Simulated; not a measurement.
# SiTe2 (1T (CdI2) bulk type): independent-particle optics

How does SiTe2 (1T (CdI2) bulk type) absorb light if electrons and holes don't interact? The runs, in order: optics with PBE on 12×12×4; optics with LDA on 12×12×4.

Method: plane waves, PAW; no local fields, no excitons.

2 further runs of the same task are left out: 2 that didn't finish.

## (1) Starting point

The structure is trigonal, space group P-3m1 (No. 164). Conventional cell: a = 3.783 Å, b = 3.783 Å, c = 6.759 Å, α = 90.00°, β = 90.00°, γ = 120.00°. Si (site symmetry -3m) is surrounded by 6 Te at 2.71 Å. Te (site symmetry 3m) has 3 Si at 2.71 Å as nearest neighbours.

Coordinates:

```cif
data_structure
_symmetry_space_group_name_H-M 'P-3m1'
_symmetry_Int_Tables_number 164
_cell_length_a 3.7829
_cell_length_b 3.7829
_cell_length_c 6.7590
_cell_angle_alpha 90.000
_cell_angle_beta 90.000
_cell_angle_gamma 120.000
_cell_volume 83.76
loop_
_atom_site_label
_atom_site_type_symbol
_atom_site_symmetry_multiplicity
_atom_site_Wyckoff_symbol
_atom_site_fract_x
_atom_site_fract_y
_atom_site_fract_z
_atom_site_occupancy
Si1 Si 1 a 0.00000 0.00000 0.00000 1
Te1 Te 2 d 0.33333 0.66667 0.23848 1
```

The cell was relaxed beforehand with r2SCAN+rVV10; those runs aren't shown. No run includes spin-orbit coupling, which matters for Te.

## (2) Optics, PBE

input.yaml reads:

```yaml
crystal:
  lattice:
    - [3.7828591162, 0.0, 0.0]
    - [-1.8914295581, 3.2760520935, 0.0]
    - [0.0, 0.0, 6.7589748564]
  atoms:
    - { symbol: Si, position: [0.0, 0.0, 0.0] }
    - { symbol: Te, position: [0.3333333333, 0.6666666667, 0.2384782033] }
    - { symbol: Te, position: [0.6666666667, 0.3333333333, 0.7615217967] }
kpoints:
  mp_grid: { grid: [12, 12, 4] }
hamiltonian:
  xc: pbe
scf:
  occupations: { method: fermi_dirac, width: 0.02 }
output:
  optics: { e_range: [0, 12], de: 0.05, sigma: 0.1 }
```

On the command line:

```bash
$ dft run input.yaml --threads 4 --pin off --max-ram 3686MiB --backend cpu --events-out ev --progress --plain --runs-dir out
```

The program printed:

```text
Warning: RAYON_NUM_THREADS=4 ignored (pool sized by the plan → 4); use --threads N
Engine: dft, x86_64-unknown-linux-gnu
Pseudopotentials: kind: paw
Pseudopotential: Si, paw, valence charge 4, recommended cutoff 420 eV (normal), Si.paw
Pseudopotential: Te, paw, valence charge 16, recommended cutoff 420 eV (normal), Te.paw
Functional definition: PBE
  parameter kappa = 0.804
  parameter beta = 0.06672455060314922
  exchange = pbe_x(kappa = kappa, mu = beta*pi^2/3)
  correlation = pbe_c(beta = beta)
Crystal: 3 atoms, lattice volume = 83.763 Å³
Basis set: ecut = 420 eV, 1619 PW (Γ)
Bands: 22, of which v1, the nominal top of the filled ones, is band 18 counted from 1 (17 counted from 0)
Symmetry: 12 space group operations
Space group: P-3m1 (ITA 164), of the structure as read, at distance tolerance 4.4e-5 Å
k-points: 69 of 576
Non-local potential: Si, projectors of the file, l = 0: 2, l = 1: 2, l = 2: 2
Non-local potential: Te, projectors of the file, l = 0: 2, l = 1: 2, l = 2: 2, l = 3: 2
PAW form: soft (Blöchl's): semilocal exchange-correlation on the pseudo side does not see the compensation charge
PAW one-centre angular grid: Si, 110 points (default); XC on 64 Gauss nodes
PAW one-centre angular grid: Te, 590 points (default); XC on 64 Gauss nodes
Initial density: superposition of atomic densities (neutral atoms: chi_scale 0, normalization atom), corrected by the library's trained network
Initial wavefunctions: pseudopotential atomic-orbital guess
Functional: x = pbe(κ = 0.804, μ = 0.2195149727645171), c = pbe(β = 0.06672455060314922)
SCF iter   1: F=—  HF=-14595.563933 eV  |F-HF|=—  |Δ(HF+E_count)|=         —  Δρ=1.75e-3  dr2=2.55e-3  ethr=1.77e-3  ⟨swp⟩=7.2  Hψ=7945  notcnv=0
preconditioner: auto → LDOS  [metal: Δε(μ)=0.019 eV  Ē_g=8.485 eV  σ=0.020 eV  W_gap=0.24  n_scr=22 (ndim 8)  ℏωp=16.2 eV  f_vac=0.023  D(μ)=1.33/eV (n_scr^D=2)  β→1.0]
SCF iter   2: F=—  HF=-14595.563741 eV  |F-HF|=—  |Δ(HF+E_count)|=   1.93e-4  Δρ=7.15e-4  dr2=3.53e-4  ethr=7.08e-6  ⟨swp⟩=2.1  Hψ=3597  notcnv=0
SCF iter   3: F=—  HF=-14595.563582 eV  |F-HF|=—  |Δ(HF+E_count)|=   1.59e-4  Δρ=1.65e-4  dr2=3.09e-5  ethr=9.81e-7  ⟨swp⟩=2.0  Hψ=2761  notcnv=0
SCF iter   4: F=—  HF=-14595.563579 eV  |F-HF|=—  |Δ(HF+E_count)|=   3.46e-6  Δρ=4.99e-5  dr2=3.72e-6  ethr=8.58e-8  ⟨swp⟩=2.0  Hψ=2763  notcnv=0
SCF iter   5: F=—  HF=-14595.563581 eV  |F-HF|=—  |Δ(HF+E_count)|=   2.35e-6  Δρ=2.28e-5  dr2=7.84e-7  ethr=1.03e-8  ⟨swp⟩=2.0  Hψ=2764  notcnv=0
SCF iter   6: F=—  HF=-14595.563581 eV  |F-HF|=—  |Δ(HF+E_count)|=   1.39e-7  Δρ=6.17e-6  dr2=4.23e-8  ethr=2.18e-9  ⟨swp⟩=3.0  Hψ=2842  notcnv=0
SCF iter   7: F=—  HF=-14595.563581 eV  |F-HF|=—  |Δ(HF+E_count)|=   1.41e-9  Δρ=1.07e-6  dr2=9.99e-10  ethr=1.17e-10  ⟨swp⟩=2.0  Hψ=2761  notcnv=0
SCF iter   8: F=—  HF=-14595.563581 eV  |F-HF|=—  |Δ(HF+E_count)|=  1.56e-10  Δρ=2.21e-7  dr2=3.09e-11  ethr=2.78e-12  ⟨swp⟩=2.0  Hψ=2767  notcnv=0
SCF iter   9: F=-14595.563581 eV  HF=-14595.563581 eV  |F-HF|=0.00e0  |Δ(HF+E_count)|=  1.46e-11  Δρ=1.75e-8  dr2=2.95e-13  ethr=1.00e-12  ⟨swp⟩=3.0  Hψ=3843  notcnv=0
SCF 1 converged in 9 iterations: F = -14595.563581 eV  dr2 = 2.95e-13
Optics k sum: 0 of 69 k-points
[...]
SCF converged after 9 iterations
Free energy (F): -14595.563581 eV
Harris-Foulkes:  -14595.563581 eV  (|F-HF|=0.00e0)
Internal energy: -14595.561806 eV  (E = F + TS)
E sigma→0 (E₀):  -14595.562693 eV
Entropy (-TS):   -0.001775 eV (-0.592 meV/atom)
Fermi energy:    8.550344 eV
--- Per-component energies (eV) ---
  E_band       = -510.400123
  E_kinetic    = 402.395149
  E_local      = -2676.929520  (includes V_loc(G=0)·N_el)
  E_nonlocal   = -595.849179
  E_hartree    = 1688.881656
  E_xc         = -304.071890
  E_vxc        = -255.492705  (∫ρ·V_xc dr)
  E_paw        = -9837.154763  (= ΣΔE_a)
  E_vpaw       = -762.286807  (= ΣTr[D̂ρ^β])
  E_aug_tail   = -0.000379  (compensation charges beyond the density's cutoff)
  E_ewald      = -3272.832879
  E_smearing   = -0.001775  (= −TS)
  E_closure    = 0.000000  (closes the sum)
  Σ components = -14595.563581   (vs F -14595.563581, Δ=0.00e0)
--- Band table (eV; the first three rows and the last of 69) ---
  k-point 0: bands = ["-28.1321", "-28.1321", "-28.1318", "-28.1318", "-28.0941", "-28.0941", "-28.0911", "-28.0911", "-28.0841", "-28.0821", "-4.9892", "-2.9401", "1.8692", "7.7905", "7.9190", "7.9190", "8.4435", "8.4435", "9.5177", "11.7487", "11.8833", "11.8833"]
  k-point 1: bands = ["-28.1321", "-28.1321", "-28.1318", "-28.1318", "-28.0939", "-28.0939", "-28.0914", "-28.0914", "-28.0838", "-28.0824", "-4.9330", "-3.1015", "2.3218", "6.6697", "7.9003", "7.9003", "8.4941", "8.4941", "10.1090", "11.6357", "11.7659", "11.7659"]
  k-point 2: bands = ["-28.1321", "-28.1321", "-28.1318", "-28.1318", "-28.0935", "-28.0935", "-28.0917", "-28.0917", "-28.0835", "-28.0828", "-4.8693", "-3.2612", "2.9184", "5.6893", "7.8841", "7.8841", "8.5436", "8.5436", "10.4206", "11.5479", "11.6528", "11.6528"]
  k-point 68: bands = ["-28.1277", "-28.1272", "-28.1266", "-28.1266", "-28.0968", "-28.0952", "-28.0952", "-28.0934", "-28.0777", "-28.0777", "-2.0949", "-2.0949", "0.3618", "3.7882", "3.7882", "4.0614", "7.5921", "7.5921", "9.6670", "11.8030", "11.8030", "12.2967"]
```

Wall time 74 s (4 threads of Intel Xeon 6975P-C (Granite Rapids), shared host); peak memory 0.88 GiB.

From the head of optics.tsv:

```
# eps2_relative_error = 0.0030
# drude_weight_relative_error = 0.0069
# drude_damping_ev = 0e0
# drude_plasma_energy_squared_ev2(xx yy zz xy xz yz) = 21.254592 21.254592 2.927144 0.000000 -0.000000 -0.000000
# drude_plasma_energy_ev(xx yy zz) = 4.610270 4.610270 1.710890
# f_sum_n_eff(xx yy zz) = 11.694310 11.694310 10.506023 of n_electrons = 36.000000
# n_bands = 22
# valid_up_to_ev = 2.800439
```

The dielectric function from optics.tsv (yy equals xx), one row in 2, cut at 2.8 eV, above which the bands summed leave lines out:

```tsv
E (eV)	ε₂ xx	ε₂ zz	ε₁ xx	ε₁ zz
0.05	33.29	0.27	-8397.90	-1155.50
0.15	63.44	0.49	-887.78	-114.96
0.25	54.50	0.53	-320.86	-31.52
0.35	32.79	0.88	-168.83	-8.04
0.45	18.95	1.75	-97.37	1.80
0.55	15.66	2.69	-58.52	6.50
0.65	15.93	3.38	-38.14	9.01
0.75	14.79	3.96	-27.55	10.59
0.85	12.35	4.60	-20.03	11.67
0.95	10.31	5.45	-13.86	12.45
1.05	9.01	6.68	-8.79	12.64
1.15	8.35	7.63	-4.74	11.99
1.25	8.13	7.92	-1.55	11.20
1.35	7.98	7.95	0.78	10.59
1.45	7.52	7.88	3.04	10.13
1.55	7.39	7.84	5.84	9.81
1.65	8.59	7.96	9.37	9.50
1.75	13.36	8.28	11.84	8.85
1.85	18.51	8.08	8.20	7.55
1.95	17.61	6.74	2.07	6.57
2.05	12.22	5.18	0.20	6.80
2.15	9.11	4.31	2.70	7.54
2.25	8.05	3.61	4.94	8.32
2.35	7.72	3.20	7.63	9.52
2.45	9.12	3.45	10.28	10.77
2.55	11.66	3.99	11.72	11.59
2.65	14.87	4.45	11.80	12.40
2.75	17.65	5.22	9.35	13.28
```

Tallest peaks of ε₂ in the range shown (mean of the periodic axes): 42.5 at 0.15 eV, 11.7 at 0.65 eV, 15.1 at 1.90 eV. The bands are partly filled, so the low end hangs on the mesh and the damping.

## (3) Optics, LDA

Changes to input.yaml since step 2:

```diff
@@ -12,3 +12,3 @@
 hamiltonian:
-  xc: pbe
+  xc: lda
 scf:
```

On the command line:

```bash
$ dft run input.yaml --threads 4 --pin off --max-ram 3686MiB --backend cpu --events-out ev --progress --plain --runs-dir out
```

The program printed:

```text
Warning: RAYON_NUM_THREADS=4 ignored (pool sized by the plan → 4); use --threads N
Engine: dft, x86_64-unknown-linux-gnu
Pseudopotentials: kind: paw
Pseudopotential: Si, paw, valence charge 4, recommended cutoff 420 eV (normal), Si.paw
Pseudopotential: Te, paw, valence charge 16, recommended cutoff 420 eV (normal), Te.paw
Functional definition: SPW92
  exchange = slater_x
  correlation = pw_c
Crystal: 3 atoms, lattice volume = 83.763 Å³
Basis set: ecut = 420 eV, 1619 PW (Γ)
Bands: 22, of which v1, the nominal top of the filled ones, is band 18 counted from 1 (17 counted from 0)
Symmetry: 12 space group operations
Space group: P-3m1 (ITA 164), of the structure as read, at distance tolerance 4.4e-5 Å
k-points: 69 of 576
Non-local potential: Si, projectors of the file, l = 0: 2, l = 1: 2, l = 2: 2
Non-local potential: Te, projectors of the file, l = 0: 2, l = 1: 2, l = 2: 2, l = 3: 2
PAW form: soft (Blöchl's): semilocal exchange-correlation on the pseudo side does not see the compensation charge
PAW frozen core: Si, regenerated for the run's functional, and the local potential with it (the file was generated under x = pbe(κ = 0.804, μ = 0.2195149727645171), c = pbe(β = 0.06672455060314922))
PAW frozen core: Te, regenerated for the run's functional, and the local potential with it (the file was generated under x = pbe(κ = 0.804, μ = 0.2195149727645171), c = pbe(β = 0.06672455060314922))
PAW one-centre angular grid: Si, 110 points (default); XC on 64 Gauss nodes
PAW one-centre angular grid: Te, 590 points (default); XC on 64 Gauss nodes
Initial density: superposition of atomic densities (neutral atoms: chi_scale 0, normalization atom), corrected by the library's trained network
Initial wavefunctions: pseudopotential atomic-orbital guess
Functional: x = slater, c = lda
SCF iter   1: F=—  HF=-14262.948151 eV  |F-HF|=—  |Δ(HF+E_count)|=         —  Δρ=4.43e-3  dr2=9.45e-3  ethr=1.77e-3  ⟨swp⟩=7.1  Hψ=8061  notcnv=0
preconditioner: auto → LDOS  [metal: Δε(μ)=0.044 eV  Ē_g=8.466 eV  σ=0.020 eV  W_gap=0.46  n_scr=22 (ndim 8)  ℏωp=16.2 eV  f_vac=0.023  D(μ)=1.50/eV (n_scr^D=2)  β→1.0]
SCF iter   2: F=—  HF=-14262.944113 eV  |F-HF|=—  |Δ(HF+E_count)|=   4.04e-3  Δρ=7.84e-4  dr2=5.13e-4  ethr=2.62e-5  ⟨swp⟩=2.5  Hψ=3237  notcnv=0
SCF iter   3: F=—  HF=-14262.943935 eV  |F-HF|=—  |Δ(HF+E_count)|=   1.78e-4  Δρ=2.31e-4  dr2=6.01e-5  ethr=1.42e-6  ⟨swp⟩=2.0  Hψ=2804  notcnv=0
SCF iter   4: F=—  HF=-14262.943906 eV  |F-HF|=—  |Δ(HF+E_count)|=   2.87e-5  Δρ=6.19e-5  dr2=2.72e-6  ethr=1.67e-7  ⟨swp⟩=2.0  Hψ=2762  notcnv=0
SCF iter   5: F=—  HF=-14262.943905 eV  |F-HF|=—  |Δ(HF+E_count)|=   1.75e-6  Δρ=1.54e-5  dr2=4.16e-7  ethr=7.55e-9  ⟨swp⟩=2.0  Hψ=2762  notcnv=0
SCF iter   6: F=—  HF=-14262.943904 eV  |F-HF|=—  |Δ(HF+E_count)|=   7.21e-8  Δρ=4.45e-6  dr2=2.10e-8  ethr=1.16e-9  ⟨swp⟩=2.1  Hψ=2553  notcnv=0
SCF iter   7: F=—  HF=-14262.943904 eV  |F-HF|=—  |Δ(HF+E_count)|=  5.29e-10  Δρ=9.90e-7  dr2=1.01e-9  ethr=5.84e-11  ⟨swp⟩=3.0  Hψ=2813  notcnv=0
SCF iter   8: F=—  HF=-14262.943904 eV  |F-HF|=—  |Δ(HF+E_count)|=  3.46e-11  Δρ=1.18e-7  dr2=1.28e-11  ethr=2.79e-12  ⟨swp⟩=2.5  Hψ=2331  notcnv=0
SCF iter   9: F=-14262.943904 eV  HF=-14262.943904 eV  |F-HF|=1.82e-12  |Δ(HF+E_count)|=    0.00e0  Δρ=9.20e-9  dr2=6.22e-14  ethr=1.00e-12  ⟨swp⟩=3.0  Hψ=3406  notcnv=0
SCF 1 converged in 9 iterations: F = -14262.943904 eV  dr2 = 6.22e-14
Optics k sum: 0 of 69 k-points
[...]
SCF converged after 9 iterations
Free energy (F): -14262.943904 eV
Harris-Foulkes:  -14262.943904 eV  (|F-HF|=1.82e-12)
Internal energy: -14262.941964 eV  (E = F + TS)
E sigma→0 (E₀):  -14262.942934 eV
Entropy (-TS):   -0.001940 eV (-0.647 meV/atom)
Fermi energy:    8.237699 eV
--- Per-component energies (eV) ---
  E_band       = -518.856382
  E_kinetic    = 404.867405
  E_local      = -2692.985394  (includes V_loc(G=0)·N_el)
  E_nonlocal   = -583.842469
  E_hartree    = 1689.237217
  E_xc         = -302.933422
  E_vxc        = -257.453100  (∫ρ·V_xc dr)
  E_paw        = -9505.893675  (= ΣΔE_a)
  E_vpaw       = -767.916860  (= ΣTr[D̂ρ^β])
  E_aug_tail   = -0.000400  (compensation charges beyond the density's cutoff)
  E_ewald      = -3272.832879
  E_core_change = 1.441653  (= ΣΔE_core)
  E_smearing   = -0.001940  (= −TS)
  E_closure    = 0.000000  (closes the sum)
  Σ components = -14262.943904   (vs F -14262.943904, Δ=0.00e0)
--- Band table (eV; the first three rows and the last of 69) ---
  k-point 0: bands = ["-28.3096", "-28.3096", "-28.3092", "-28.3092", "-28.2742", "-28.2742", "-28.2711", "-28.2711", "-28.2638", "-28.2618", "-5.3107", "-3.3006", "1.5639", "7.5171", "7.6426", "7.6426", "8.1498", "8.1498", "9.0868", "11.3789", "11.5750", "11.5750"]
  k-point 1: bands = ["-28.3096", "-28.3096", "-28.3092", "-28.3092", "-28.2739", "-28.2739", "-28.2713", "-28.2713", "-28.2636", "-28.2621", "-5.2537", "-3.4604", "2.0120", "6.3677", "7.6233", "7.6233", "8.2007", "8.2007", "9.7168", "11.2628", "11.4596", "11.4596"]
  k-point 2: bands = ["-28.3096", "-28.3096", "-28.3092", "-28.3092", "-28.2736", "-28.2736", "-28.2717", "-28.2717", "-28.2632", "-28.2625", "-5.1889", "-3.6192", "2.6023", "5.3865", "7.6067", "7.6067", "8.2503", "8.2503", "10.0428", "11.1694", "11.3483", "11.3483"]
  k-point 68: bands = ["-28.3052", "-28.3046", "-28.3040", "-28.3040", "-28.2768", "-28.2752", "-28.2752", "-28.2733", "-28.2573", "-28.2573", "-2.4701", "-2.4701", "0.1000", "3.5054", "3.5054", "3.7914", "7.3079", "7.3079", "9.3327", "11.4687", "11.4687", "11.9504"]
```

Run time: 71 s. Hardware: 4 threads of Intel Xeon 6975P-C (Granite Rapids), shared host; peak memory 0.87 GiB.

optics.tsv begins:

```
# eps2_relative_error = 0.0030
# drude_weight_relative_error = 0.0073
# drude_damping_ev = 0e0
# drude_plasma_energy_squared_ev2(xx yy zz xy xz yz) = 21.969804 21.969804 3.058111 -0.000000 0.000000 -0.000000
# drude_plasma_energy_ev(xx yy zz) = 4.687196 4.687196 1.748746
# f_sum_n_eff(xx yy zz) = 11.670751 11.670751 10.530866 of n_electrons = 36.000000
# n_bands = 22
# valid_up_to_ev = 2.781960
```

The dielectric function from optics.tsv (yy equals xx), one row in 4 (narrow peaks fall between the rows), cut at 2.8 eV, above which the bands summed leave lines out:

```tsv
E (eV)	ε₂ xx	ε₂ zz	ε₁ xx	ε₁ zz
0.05	40.46	0.32	-8668.50	-1207.00
0.25	62.00	0.72	-332.61	-32.73
0.45	21.54	2.21	-102.21	1.94
0.65	18.12	3.89	-41.03	9.32
0.85	12.91	5.15	-21.95	12.05
1.05	9.55	7.50	-9.70	12.78
1.25	8.59	8.44	-2.14	11.19
1.45	7.96	8.29	3.33	10.23
1.65	11.14	8.71	10.38	9.54
1.85	19.88	8.19	3.98	6.96
2.05	10.58	5.14	0.23	7.05
2.25	8.02	3.72	5.32	8.67
2.45	10.49	3.88	10.29	11.00
2.65	16.56	4.89	10.39	12.59
```

Tallest peaks of ε₂ in the range shown (mean of the periodic axes): 49.9 at 0.15 eV, 13.4 at 0.65 eV, 16.0 at 1.85 eV. The bands are partly filled, so the low end hangs on the mesh and the damping.

## (4) The levels side by side

```csv
level,mesh,tallest peak of ε₂,time
PBE,12×12×4,42.5 at 0.15 eV (complete to 2.8 eV),74 s
LDA,12×12×4,49.9 at 0.15 eV (complete to 2.8 eV),71 s
```

## (5) Outcome

| quantity | value |
| --- | --- |
| tallest peak of ε₂, PBE | 42.5 at 0.15 eV (complete to 2.8 eV) |
| tallest peak of ε₂, LDA | 49.9 at 0.15 eV (complete to 2.8 eV) |

**Reading.** The bands overlap (by 0.9 eV on the mesh), so no ε∞ is quoted there; free carriers add a Drude term, which without damping shows in ε₁ alone. For such bands the peaks and the Drude weight on a 12×12×4 mesh aren't converged.
